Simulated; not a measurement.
# RuW: from a guess to a relaxed structure

Aim: relax a trial structure of RuW and see where it ends.

Method: DFT PBE, scalar-relativistic, plane waves, PAW.

1 further run of the same task is left out (it didn't finish).

### 1 Starting point

Symmetry: P6/mmm, No. 191, hexagonal system. The conventional cell has a = 4.084 Å, b = 4.084 Å, c = 7.878 Å, α = 90.00°, β = 90.00°, γ = 120.00°. Around Ru (site symmetry mmm) lie 4 Ru at 2.04 Å and 4 W at 2.27 Å. Around W (site symmetry 6mm) lie 1 W at 1.98 Å and 6 Ru at 2.27 Å. W (site symmetry 6/mmm) is surrounded by 2 W at 2.95 Å.

As a file:

```
CELL_PARAMETERS angstrom
4.08415 0.00000 0.00000
-2.04207 3.53697 0.00000
0.00000 0.00000 7.87757
ATOMIC_POSITIONS crystal
Ru 0.50000 0.00000 0.00000
Ru 0.00000 0.50000 0.00000
Ru 0.50000 0.50000 0.00000
W 0.00000 0.00000 0.12587
W 0.00000 0.00000 0.87413
W 0.00000 0.00000 0.50000
```

The cell is invented: random cell by space group and Wyckoff sites (P6/mmm, No. 191). Lengths come from tabulated atomic sizes and are only a guess.

### 2 A first look at the guess

input.yaml reads:

```yaml
crystal:
  lattice:
    - [4.08414532, 0.0, 0.0]
    - [-2.04207266, 3.5369736, 0.0]
    - [0.0, 0.0, 7.87757435]
  atoms:
    - { symbol: Ru, position: [0.5, 0.0, 0.0] }
    - { symbol: Ru, position: [0.0, 0.5, 0.0] }
    - { symbol: Ru, position: [0.5, 0.5, 0.0] }
    - { symbol: W, position: [0.0, 0.0, 0.12586826] }
    - { symbol: W, position: [0.0, 0.0, 0.87413174] }
    - { symbol: W, position: [0.0, 0.0, 0.5] }
basis:
  ecutwfc: 420
kpoints:
  mp_grid: { grid: [6, 6, 2] }
hamiltonian:
  xc: pbe
scf:
  occupations: { method: gaussian, width: 0.1 }
  lower_state_search: "off"
output:
  forces: true
  stress: true
  eigenvalues: true
```

Launch:

```bash
> dft run input.yaml --threads 1 --pin off --max-ram 2560MiB --backend cpu --events-out ev --progress --plain --runs-dir out
```

Output, cut to the lines that bear on the results:

```text
[...]
SCF converged after 10 iterations
Free energy (F): -48746.904723 eV
[...]
E sigma→0 (E₀):  -48746.882420 eV
Entropy (-TS):   -0.044607 eV (-7.434 meV/atom)
Fermi energy:    16.953203 eV
[...]
--- Forces (eV/Å), atoms counted from 1 ---
  atom   1  Ru     0.00000000    -0.00000000     0.00000000
  atom   2  Ru     0.00000000    -0.00000000     0.00000000
  atom   3  Ru    -0.00000000    -0.00000000     0.00000000
  atom   4  W      0.00000000     0.00000000    34.45758435
  atom   5  W      0.00000000     0.00000000   -34.45758435
  atom   6  W      0.00000000    -0.00000000     0.00000000
[...]
--- Stress (GPa, compression-positive) ---
      208.116863       0.000000       0.000000
        0.000000     208.116863       0.000000
        0.000000       0.000000      75.423331
  P = ⅓ Tr σ = 163.8857 GPa (1638.857 kbar)
--- Band table (eV; the first three rows and the last of 14) ---
[...]
```

It took 2.9 s on 1 thread of Intel Xeon 6975P-C (Granite Rapids), shared host; peak memory 0.44 GiB.

Read-out: pressure 163.9 GPa, largest force 34.46 eV/Å, gap on this mesh none (metal). A guess like this is first relaxed loosely on the coarse mesh.

### 3 Rough relaxation on the coarse mesh

input.yaml, as its differences from that of step 2:

```diff
@@ -25 +25,6 @@
   eigenvalues: true
+relax:
+  adjacent_minimum: "off"
+  f_tol: 0.04
+  max_steps: 70
+  cell: { stress_tol: 0.4 }
```

Launch:

```bash
> dft run input.yaml --threads 1 --pin off --max-ram 2560MiB --backend cpu --events-out ev --progress --plain --runs-dir out
```

Output:

```text
Warning: RAYON_NUM_THREADS=1 ignored (pool sized by the plan → 1); use --threads N
Engine: dft, x86_64-unknown-linux-gnu
Pseudopotentials: kind: paw
Pseudopotential: Ru, paw, valence charge 16, recommended cutoff 420 eV (normal), Ru.paw
Pseudopotential: W, paw, valence charge 14, recommended cutoff 420 eV (normal), W.paw
Functional definition: PBE
  parameter kappa = 0.804
  parameter beta = 0.06672455060314922
  exchange = pbe_x(kappa = kappa, mu = beta*pi^2/3)
  correlation = pbe_c(beta = beta)
Crystal: 6 atoms, lattice volume = 113.796 Å³
Basis set: ecut = 420 eV, 2199 PW (Γ), exchange–correlation on 60×60×108 points (8 copies of the dense FFT grid, shifted against one another)
Bands: 54, of which v1, the nominal top of the filled ones, is band 45 counted from 1 (44 counted from 0)
Symmetry: 24 space group operations
Space group: P6/mmm (ITA 191), of the structure as read, at distance tolerance 4.8e-5 Å
k-points: 14 of 72
Non-local potential: Ru, projectors of the file, l = 0: 3, l = 1: 2, l = 2: 2, l = 3: 1
Non-local potential: W, projectors of the file, l = 0: 3, l = 1: 2, l = 2: 2, l = 3: 1
PAW form: soft (Blöchl's): semilocal exchange-correlation on the pseudo side does not see the compensation charge
PAW one-centre angular grid: Ru, 590 points (default); XC on 64 Gauss nodes
PAW one-centre angular grid: W, 590 points (default); XC on 64 Gauss nodes
Initial density: superposition of atomic densities (neutral atoms: chi_scale 0, normalization atom), corrected by the library's trained network
Initial wavefunctions: pseudopotential atomic-orbital guess
Functional: x = pbe(κ = 0.804, μ = 0.2195149727645171), c = pbe(β = 0.06672455060314922)
SCF iter   1: F=—  HF=-48749.889737 eV  |F-HF|=—  |Δ(HF+E_count)|=         —  Δρ=1.04e-1  dr2=8.30e1  ethr=1.77e-3  ⟨swp⟩=7.3  Hψ=3454  notcnv=0
preconditioner: auto → LDOS  [metal: Δε(μ)=0.062 eV  Ē_g=6.781 eV  σ=0.100 eV  W_gap=0.34  n_scr=36 (ndim 8)  ℏωp=22.6 eV  f_vac=0.064  D(μ)=10.25/eV (n_scr^D=136)  β→1.0]
SCF iter   2: F=—  HF=-48747.166893 eV  |F-HF|=—  |Δ(HF+E_count)|=    2.72e0  Δρ=5.02e-2  dr2=3.75e0  ethr=1.77e-3  ⟨swp⟩=3.2  Hψ=1694  notcnv=0  defer=23
SCF iter   3: F=—  HF=-48746.919477 eV  |F-HF|=—  |Δ(HF+E_count)|=   2.47e-1  Δρ=1.53e-2  dr2=2.06e-1  ethr=1.77e-3  ⟨swp⟩=2.9  Hψ=1529  notcnv=0  defer=26
SCF iter   4: F=—  HF=-48746.902970 eV  |F-HF|=—  |Δ(HF+E_count)|=   1.65e-2  Δρ=4.26e-3  dr2=1.22e-2  ethr=2.29e-4  ⟨swp⟩=2.0  Hψ=1270  notcnv=0  defer=26
SCF iter   5: F=—  HF=-48746.905261 eV  |F-HF|=—  |Δ(HF+E_count)|=   2.29e-3  Δρ=1.94e-3  dr2=1.10e-2  ethr=1.35e-5  ⟨swp⟩=2.4  Hψ=1191  notcnv=0  defer=26
SCF iter   6: F=—  HF=-48746.904646 eV  |F-HF|=—  |Δ(HF+E_count)|=   6.15e-4  Δρ=5.50e-4  dr2=3.29e-4  ethr=1.23e-5  ⟨swp⟩=2.0  Hψ=874  notcnv=0  defer=26
SCF iter   7: F=—  HF=-48746.904680 eV  |F-HF|=—  |Δ(HF+E_count)|=   3.43e-5  Δρ=1.95e-4  dr2=4.97e-5  ethr=3.66e-7  ⟨swp⟩=2.2  Hψ=1055  notcnv=0  defer=26
SCF iter   8: F=—  HF=-48746.904722 eV  |F-HF|=—  |Δ(HF+E_count)|=   4.23e-5  Δρ=5.32e-5  dr2=4.63e-6  ethr=5.52e-8  ⟨swp⟩=2.0  Hψ=1067  notcnv=0  defer=26
SCF iter   9: F=—  HF=-48746.904723 eV  |F-HF|=—  |Δ(HF+E_count)|=   9.76e-7  Δρ=1.19e-5  dr2=1.27e-7  ethr=5.15e-9  ⟨swp⟩=2.1  Hψ=1045  notcnv=0  defer=26
SCF iter  10: F=-48746.904723 eV  HF=-48746.904723 eV  |F-HF|=3.37e-9  |Δ(HF+E_count)|=   8.04e-8  Δρ=3.03e-6  dr2=7.77e-9  ethr=1.11e-10  ⟨swp⟩=13.7  Hψ=3581  notcnv=0
SCF 1 converged in 10 iterations: F = -48746.904723 eV  dr2 = 7.77e-9
relax step   1: F+E_penalty+E_count = -48746.90472330 eV  Δ(F+E_penalty+E_count) = +0.000e0 eV  max|allowed force component| = 3.446e1 eV/Å  Δτ_max = 0.0000 Å  P = +163.886 GPa  Ω = 113.796 Å³  (10 SCF iters, dr2 threshold 1.00e-7 eV, accepted)
Crystal: 6 atoms, lattice volume = 126.452 Å³
Basis set: ecut = 420 eV, 2445 PW (Γ), exchange–correlation on 60×60×108 points (8 copies of the dense FFT grid, shifted against one another)
Initial density: handed on by an earlier stage of this run
Initial wavefunctions: those handed on with the density
SCF iter   1: F=—  HF=-48767.294438 eV  |F-HF|=—  |Δ(HF+E_count)|=         —  Δρ=7.72e-2  dr2=4.49e1  ethr=3.10e-3  ⟨swp⟩=8.4  Hψ=3105  notcnv=0
preconditioner: auto → LDOS  [metal: Δε(μ)=0.040 eV  Ē_g=5.029 eV  σ=0.100 eV  W_gap=0.21  n_scr=36 (ndim 8)  ℏωp=21.4 eV  f_vac=0.045  D(μ)=6.71/eV (n_scr^D=66)  β→1.0]
SCF iter   2: F=—  HF=-48767.266091 eV  |F-HF|=—  |Δ(HF+E_count)|=   2.83e-2  Δρ=7.72e-2  dr2=3.77e1  ethr=3.10e-3  ⟨swp⟩=3.8  Hψ=1726  notcnv=0  defer=26
SCF iter   3: F=—  HF=-48765.842158 eV  |F-HF|=—  |Δ(HF+E_count)|=    1.42e0  Δρ=2.97e-2  dr2=5.91e0  ethr=3.10e-3  ⟨swp⟩=2.5  Hψ=1088  notcnv=0  defer=26
SCF iter   4: F=—  HF=-48765.623799 eV  |F-HF|=—  |Δ(HF+E_count)|=   2.18e-1  Δρ=4.76e-3  dr2=3.80e-2  ethr=3.10e-3  ⟨swp⟩=2.0  Hψ=927  notcnv=0  defer=26
SCF iter   5: F=—  HF=-48765.622627 eV  |F-HF|=—  |Δ(HF+E_count)|=   1.17e-3  Δρ=1.93e-3  dr2=6.66e-3  ethr=4.22e-5  ⟨swp⟩=2.3  Hψ=1136  notcnv=0  defer=22
SCF iter   6: F=—  HF=-48765.622767 eV  |F-HF|=—  |Δ(HF+E_count)|=   1.41e-4  Δρ=6.67e-4  dr2=7.83e-4  ethr=7.40e-6  ⟨swp⟩=2.0  Hψ=996  notcnv=0  defer=22
SCF iter   7: F=—  HF=-48765.622646 eV  |F-HF|=—  |Δ(HF+E_count)|=   1.21e-4  Δρ=2.27e-4  dr2=1.85e-4  ethr=8.69e-7  ⟨swp⟩=2.0  Hψ=1110  notcnv=0  defer=22
SCF iter   8: F=—  HF=-48765.622668 eV  |F-HF|=—  |Δ(HF+E_count)|=   2.19e-5  Δρ=7.23e-5  dr2=1.89e-5  ethr=2.06e-7  ⟨swp⟩=1.9  Hψ=836  notcnv=0  defer=22
SCF iter   9: F=—  HF=-48765.622668 eV  |F-HF|=—  |Δ(HF+E_count)|=   3.81e-9  Δρ=2.94e-5  dr2=3.95e-6  ethr=2.10e-8  ⟨swp⟩=2.0  Hψ=950  notcnv=0  defer=22
SCF iter  10: F=-48765.622668 eV  HF=-48765.622668 eV  |F-HF|=2.90e-7  |Δ(HF+E_count)|=   3.86e-8  Δρ=8.45e-6  dr2=3.56e-7  ethr=6.67e-10  ⟨swp⟩=11.9  Hψ=3519  notcnv=0
SCF 2 converged in 10 iterations: F = -48765.622668 eV  dr2 = 3.56e-7
relax step   2: F+E_penalty+E_count = -48765.62266795 eV  Δ(F+E_penalty+E_count) = -1.872e1 eV  max|allowed force component| = 1.158e1 eV/Å  Δτ_max = 0.1847 Å  P = +71.925 GPa  Ω = 126.452 Å³  energy of the carried Pulay correction = -7.905e-3 eV  (10 SCF iters, dr2 threshold 6.00e-7 eV, accepted)
Crystal: 6 atoms, lattice volume = 136.479 Å³
Basis set: ecut = 420 eV, 2637 PW (Γ), exchange–correlation on 60×60×108 points (8 copies of the dense FFT grid, shifted against one another)
SCF iter   1: F=—  HF=-48772.663427 eV  |F-HF|=—  |Δ(HF+E_count)|=         —  Δρ=3.18e-2  dr2=7.63e0  ethr=3.10e-3  ⟨swp⟩=11.2  Hψ=3416  notcnv=0
preconditioner: auto → LDOS  [metal: Δε(μ)=0.033 eV  Ē_g=4.452 eV  σ=0.100 eV  W_gap=0.18  n_scr=36 (ndim 8)  ℏωp=20.6 eV  f_vac=0.084  D(μ)=9.21/eV (n_scr^D=98)  β→1.0]
SCF iter   2: F=—  HF=-48772.524402 eV  |F-HF|=—  |Δ(HF+E_count)|=   1.39e-1  Δρ=1.91e-2  dr2=1.68e0  ethr=3.10e-3  ⟨swp⟩=2.1  Hψ=1089  notcnv=0  defer=23
SCF iter   3: F=—  HF=-48772.425622 eV  |F-HF|=—  |Δ(HF+E_count)|=   9.88e-2  Δρ=3.29e-3  dr2=5.57e-2  ethr=1.87e-3  ⟨swp⟩=2.0  Hψ=978  notcnv=0  defer=23
SCF iter   4: F=—  HF=-48772.422708 eV  |F-HF|=—  |Δ(HF+E_count)|=   2.91e-3  Δρ=7.23e-4  dr2=1.05e-3  ethr=6.19e-5  ⟨swp⟩=1.9  Hψ=1051  notcnv=0  defer=21
SCF iter   5: F=—  HF=-48772.422719 eV  |F-HF|=—  |Δ(HF+E_count)|=   1.10e-5  Δρ=2.26e-4  dr2=6.54e-5  ethr=1.16e-6  ⟨swp⟩=2.2  Hψ=1055  notcnv=0  defer=21
SCF iter   6: F=—  HF=-48772.422795 eV  |F-HF|=—  |Δ(HF+E_count)|=   7.52e-5  Δρ=6.80e-5  dr2=9.97e-6  ethr=7.27e-8  ⟨swp⟩=2.0  Hψ=1068  notcnv=0  defer=21
SCF iter   7: F=—  HF=-48772.422795 eV  |F-HF|=—  |Δ(HF+E_count)|=   8.71e-7  Δρ=2.91e-5  dr2=1.81e-6  ethr=1.11e-8  ⟨swp⟩=2.0  Hψ=1073  notcnv=0  defer=21
SCF iter   8: F=-48772.422795 eV  HF=-48772.422795 eV  |F-HF|=1.10e-7  |Δ(HF+E_count)|=   1.40e-8  Δρ=9.02e-6  dr2=1.94e-7  ethr=6.67e-10  ⟨swp⟩=12.4  Hψ=3292  notcnv=0
SCF 3 converged in 8 iterations: F = -48772.422795 eV  dr2 = 1.94e-7
relax step   3: F+E_penalty+E_count = -48772.42279526 eV  Δ(F+E_penalty+E_count) = -6.800e0 eV  max|allowed force component| = 6.010e0 eV/Å  Δτ_max = 0.0653 Å  P = +34.979 GPa  Ω = 136.479 Å³  energy of the carried Pulay correction = -1.360e-2 eV  (8 SCF iters, dr2 threshold 6.00e-7 eV, accepted)
[... from here on, the SCF cycles and remarks between the steps are left out ...]
relax step   4: F+E_penalty+E_count = -48775.93015525 eV  Δ(F+E_penalty+E_count) = -3.507e0 eV  max|allowed force component| = 1.974e0 eV/Å  Δτ_max = 0.0774 Å  P = +13.665 GPa  Ω = 143.528 Å³  energy of the carried Pulay correction = -1.735e-2 eV  (8 SCF iters, dr2 threshold 6.00e-7 eV, accepted)
relax step   5: F+E_penalty+E_count = -48776.83437268 eV  Δ(F+E_penalty+E_count) = -9.042e-1 eV  max|allowed force component| = 1.559e0 eV/Å  Δτ_max = 0.0176 Å  P = +1.453 GPa  Ω = 151.045 Å³  energy of the carried Pulay correction = -2.112e-2 eV  (8 SCF iters, dr2 threshold 6.00e-7 eV, accepted)
relax step   6: F+E_penalty+E_count = -48776.89015195 eV  Δ(F+E_penalty+E_count) = -5.578e-2 eV  max|allowed force component| = 3.248e-1 eV/Å  Δτ_max = 0.0481 Å  P = -0.379 GPa  Ω = 151.592 Å³  energy of the carried Pulay correction = -2.139e-2 eV  (7 SCF iters, dr2 threshold 6.00e-7 eV, accepted)
relax step   7: F+E_penalty+E_count = -48776.89313242 eV  Δ(F+E_penalty+E_count) = -2.980e-3 eV  max|allowed force component| = 2.544e-3 eV/Å  Δτ_max = 0.0088 Å  P = +0.023 GPa  Ω = 151.372 Å³  energy of the carried Pulay correction = -2.128e-2 eV  (6 SCF iters, dr2 threshold 6.00e-7 eV, accepted)
relax step   8: F+E_penalty+E_count = -48777.20246963 eV  Δ(F+E_penalty+E_count) = -3.093e-1 eV  max|allowed force component| = 1.494e-2 eV/Å  Δτ_max = 0.0000 Å  P = +3.131 GPa  Ω = 151.372 Å³  stress off target by 4.48e0 GPa  SCF on the basis re-selected at this cell (its energy is not comparable with the rows above)  (8 SCF iters)
relax step   9: F+E_penalty+E_count = -48777.25559492 eV  Δ(F+E_penalty+E_count) = -5.313e-2 eV  max|allowed force component| = 2.591e-2 eV/Å  Δτ_max = 0.0077 Å  P = +0.538 GPa  Ω = 154.309 Å³  energy of the carried Pulay correction = -1.009e-3 eV  (7 SCF iters, dr2 threshold 6.00e-7 eV, accepted)
relax step  10: F+E_penalty+E_count = -48777.25805373 eV  Δ(F+E_penalty+E_count) = -2.459e-3 eV  max|allowed force component| = 4.501e-3 eV/Å  Δτ_max = 0.0010 Å  P = -0.055 GPa  Ω = 155.023 Å³  energy of the carried Pulay correction = -1.284e-3 eV  (6 SCF iters, dr2 threshold 6.00e-7 eV, accepted)
iter 1 solved again at ethr=4.37e-7 eV; its pass at ethr=3.10e-3 eV (dr2=3.93e-4 eV) is discarded
SCF iter   1: F=—  HF=-48777.258793 eV  |F-HF|=—  |Δ(HF+E_count)|=         —  Δρ=1.15e-4  dr2=1.79e-6  ethr=4.37e-7  ⟨swp⟩=3.9  Hψ=4971  notcnv=0
preconditioner: auto → LDOS  [metal: Δε(μ)=0.022 eV  Ē_g=3.602 eV  σ=0.100 eV  W_gap=0.12  n_scr=34 (ndim 8)  ℏωp=19.3 eV  f_vac=0.166  D(μ)=8.65/eV (n_scr^D=96)  β→1.0]
SCF iter   2: F=—  HF=-48777.259172 eV  |F-HF|=—  |Δ(HF+E_count)|=   3.79e-4  Δρ=1.66e-5  dr2=2.39e-7  ethr=1.99e-9  ⟨swp⟩=2.9  Hψ=1520  notcnv=0
SCF iter   3: F=—  HF=-48777.259172 eV  |F-HF|=—  |Δ(HF+E_count)|=   1.11e-7  Δρ=7.13e-6  dr2=9.51e-8  ethr=2.65e-10  ⟨swp⟩=2.0  Hψ=1337  notcnv=0
SCF iter   4: F=—  HF=-48777.259172 eV  |F-HF|=—  |Δ(HF+E_count)|=   4.78e-8  Δρ=2.27e-6  dr2=5.18e-9  ethr=1.06e-10  ⟨swp⟩=2.0  Hψ=975  notcnv=0
SCF iter   5: F=-48777.259172 eV  HF=-48777.259172 eV  |F-HF|=1.92e-9  |Δ(HF+E_count)|=   1.40e-9  Δρ=6.50e-7  dr2=2.24e-9  ethr=4.27e-12  ⟨swp⟩=6.6  Hψ=2836  notcnv=0
SCF 11 converged in 5 iterations: F = -48777.259172 eV  dr2 = 2.24e-9
relax step  11: F+E_penalty+E_count = -48777.25917166 eV  Δ(F+E_penalty+E_count) = -1.118e-3 eV  max|allowed force component| = 4.909e-3 eV/Å  Δτ_max = 0.0000 Å  P = -0.070 GPa  Ω = 155.023 Å³  stress off target by 1.06e-1 GPa  SCF on the basis re-selected at this cell (its energy is not comparable with the rows above)  (5 SCF iters)
basis re-selected at this cell: Δ(F+E_penalty+E_count) = -1.118e-3 eV, ΔP = -0.015 GPa vs the last step (what re-selecting the basis moved, of the pressure what is left beyond the Pulay correction that the steps carried, after the strain that the cell walked since its last selection, with what the two solves' SCF thresholds leave and, on support functions, any second-order correction that the steps lacked; it is no measure of the basis error at this ecutwfc). This SCF's stress stands 1.06e-1 GPa from its target on what of the cell is left free (relax.cell.stress_tol is 4.00e-1 GPa) and its largest allowed force component is 4.91e-3 eV/Å (relax.f_tol is 4.00e-2 eV/Å): within both
SCF converged after 5 iterations
Free energy (F): -48777.259172 eV
Harris-Foulkes:  -48777.259172 eV  (|F-HF|=1.92e-9)
Internal energy: -48777.215925 eV  (E = F + TS)
E sigma→0 (E₀):  -48777.237548 eV
Entropy (-TS):   -0.043246 eV (-7.208 meV/atom)
Fermi energy:    11.084227 eV
--- Per-component energies (eV) ---
  E_band       = -1456.909632
  E_kinetic    = 2878.685413
  E_local      = -14434.701958  (includes V_loc(G=0)·N_el)
  E_nonlocal   = 1045.088868
  E_hartree    = 5756.618243
  E_xc         = -1358.657072
  E_vxc        = -1415.643082  (∫ρ·V_xc dr)
  E_paw        = -36072.719018  (= ΣΔE_a)
  E_vpaw       = -1043.577847  (= ΣTr[D̂ρ^β])
  E_aug_tail   = -0.000669  (compensation charges beyond the density's cutoff)
  E_ewald      = -6591.529733
  E_smearing   = -0.043246  (= −TS)
  E_closure    = -0.000000  (closes the sum)
  Σ components = -48777.259172   (vs F -48777.259172, Δ=0.00e0)
--- Forces (eV/Å), atoms counted from 1 ---
  atom   1  Ru     0.00000000    -0.00000000     0.00000000
  atom   2  Ru     0.00000000    -0.00000000     0.00000000
  atom   3  Ru     0.00000000     0.00000000     0.00000000
  atom   4  W     -0.00000000     0.00000000    -0.00490924
  atom   5  W      0.00000000     0.00000000     0.00490924
  atom   6  W      0.00000000    -0.00000000     0.00000000
  max |Σ_I F_I| component: 2.79e-28 eV/Å
--- Stress (GPa, compression-positive) ---
       -0.052461       0.000000      -0.000000
        0.000000      -0.052461       0.000000
       -0.000000       0.000000      -0.106191
  P = ⅓ Tr σ = -0.0704 GPa (-0.704 kbar)
--- Band table (eV; the first three rows and the last of 14) ---
  k-point 0: bands = ["-63.0993", "-62.9356", "-62.8789", "-61.8444", "-61.6256", "-61.6256", "-32.7992", "-32.1616", "-32.1616", "-31.6183", "-31.4254", "-31.4254", "-31.3430", "-31.2816", "-31.2816", "-27.9342", "-27.8151", "-27.4231", "-27.4231", "-27.1845", "-27.1845", "-27.1651", "-27.1651", "-25.9024", "3.9562", "4.8663", "5.7736", "5.7736", "6.8091", "7.0246", "7.7532", "7.9423", "7.9423", "8.5832", "8.5832", "8.8853", "9.2555", "9.2555", "9.3087", "9.3087", "10.3121", "10.6690", "10.6690", "10.9716", "10.9716", "11.0970", "11.2921", "11.2921", "11.8465", "11.8465", "13.3686", "14.0337", "14.1526", "14.1526"]
  k-point 1: bands = ["-63.0457", "-63.0298", "-62.8382", "-61.8445", "-61.6256", "-61.6256", "-32.7992", "-32.1616", "-32.1616", "-31.6182", "-31.4254", "-31.4254", "-31.3430", "-31.2816", "-31.2816", "-28.4395", "-27.3982", "-27.3982", "-27.2668", "-27.2668", "-27.1076", "-27.1076", "-26.8167", "-26.4090", "4.3261", "4.8864", "5.7774", "5.7774", "6.8079", "7.4389", "7.7046", "7.8625", "7.8625", "7.9462", "7.9462", "8.9963", "9.3398", "9.3398", "9.7209", "10.3857", "10.3857", "10.7422", "10.7422", "11.0970", "11.1397", "11.4125", "11.4125", "11.7254", "11.7254", "11.8259", "11.8259", "12.1400", "12.1400", "14.0456"]
  k-point 2: bands = ["-63.0990", "-62.9356", "-62.8788", "-61.8321", "-61.6389", "-61.6256", "-32.7277", "-32.1484", "-32.1072", "-31.6083", "-31.4376", "-31.4261", "-31.3885", "-31.3731", "-31.2934", "-27.9292", "-27.8152", "-27.4268", "-27.4243", "-27.1912", "-27.1866", "-27.1638", "-27.1615", "-25.9026", "4.1656", "5.1589", "5.8579", "6.0253", "6.9146", "7.0378", "7.5344", "7.5537", "8.0163", "8.3891", "8.7956", "9.0466", "9.1717", "9.2930", "9.4154", "9.4817", "10.0673", "10.4468", "10.7108", "10.9083", "11.1978", "11.2331", "11.3267", "11.7744", "11.7808", "12.1833", "12.6765", "13.0425", "13.2494", "13.4656"]
  k-point 13: bands = ["-63.0438", "-63.0298", "-62.8382", "-61.7375", "-61.7375", "-61.6252", "-32.2271", "-32.2271", "-31.9397", "-31.5855", "-31.5855", "-31.5282", "-31.5282", "-31.5076", "-31.4256", "-28.4213", "-27.3966", "-27.3966", "-27.2972", "-27.2972", "-27.0989", "-27.0989", "-26.8182", "-26.4033", "5.9311", "5.9311", "6.6069", "6.8453", "7.2486", "7.5203", "7.5203", "7.6264", "7.6264", "8.3532", "8.7518", "8.7518", "9.1552", "9.2324", "9.2324", "9.3111", "9.3111", "10.2507", "10.2507", "10.6102", "10.8184", "10.8184", "10.9732", "11.1739", "11.5522", "11.5522", "12.2091", "12.4525", "12.4525", "12.9740"]
--- Relaxed structure (9 steps of the walk, 9 accepted, 2 SCFs on fresh bases) ---
  F+E_penalty+E_count = -48777.25917166 eV   max|allowed force component| = 4.909e-3 eV/Å   (the final SCF, on the basis selected at the relaxed cell)
  cell:  # Å, volume = 155.0231 Å³
    - [4.967119971554438, -8.67662096574341e-35, 0.0]
    - [-2.483559985777219, 4.301652079011181, 0.0]
    - [0.0, 0.0, 7.255316626009775]
  atoms:
    - { symbol: Ru, position: [0.49999999999999994, 1.4461277030115826e-34, 0.0] }
    - { symbol: Ru, position: [2.7755575615628914e-17, 0.5, 0.0] }
    - { symbol: Ru, position: [0.5, 0.5, 0.0] }
    - { symbol: W, position: [3.6514976660829705e-35, -6.581901704342634e-35, 0.16907226752383447] }
    - { symbol: W, position: [-5.115400547982085e-35, -8.39694677038757e-35, 0.8309277324761657] }
    - { symbol: W, position: [4.819697205620737e-35, 2.2451729332587095e-36, 0.5] }
```

Wall time 44 s (1 thread of Intel Xeon 6975P-C (Granite Rapids), shared host); peak memory 0.49 GiB.

Relaxation path:

```csv
step,energy from step 1 (eV/cell),largest force component (eV/Å),pressure (GPa),volume (Å³)
1,0.0000,34.4576,163.89,113.80
2,-18.7179,11.5753,71.92,126.45
3,-25.5181,6.0102,34.98,136.48
4,-29.0254,1.9740,13.67,143.53
5,-29.9296,1.5591,1.45,151.05
6,-29.9854,0.3248,-0.38,151.59
7,-29.9884,0.0025,0.02,151.37
8,-30.2977,0.0149,3.13,151.37
9,-30.3509,0.0259,0.54,154.31
10,-30.3533,0.0045,-0.06,155.02
11,-30.3544,0.0049,-0.07,155.02
```

Step 1 is the start. Steps 8, 11 each repeat the geometry before them on a plane-wave basis chosen anew, so the energy can jump there without any move.

|  | before | after | change |
| --- | --- | --- | --- |
| a (Å) | 4.084 | 4.967 | +21.6 % |
| b (Å) | 4.084 | 4.967 | +21.6 % |
| c (Å) | 7.878 | 7.255 | -7.9 % |
| volume (Å³/atom) | 18.97 | 25.84 | +36.2 % |
| shortest distance (Å) | 1.983 | 2.401 | +21.1 % |
| space group (0.01 Å) | P6/mmm | P6/mmm | same |

Forces and stress were held to the start's 24 operations: a distortion of lower symmetry was not tested.

(Continued in part 2 of 3.)
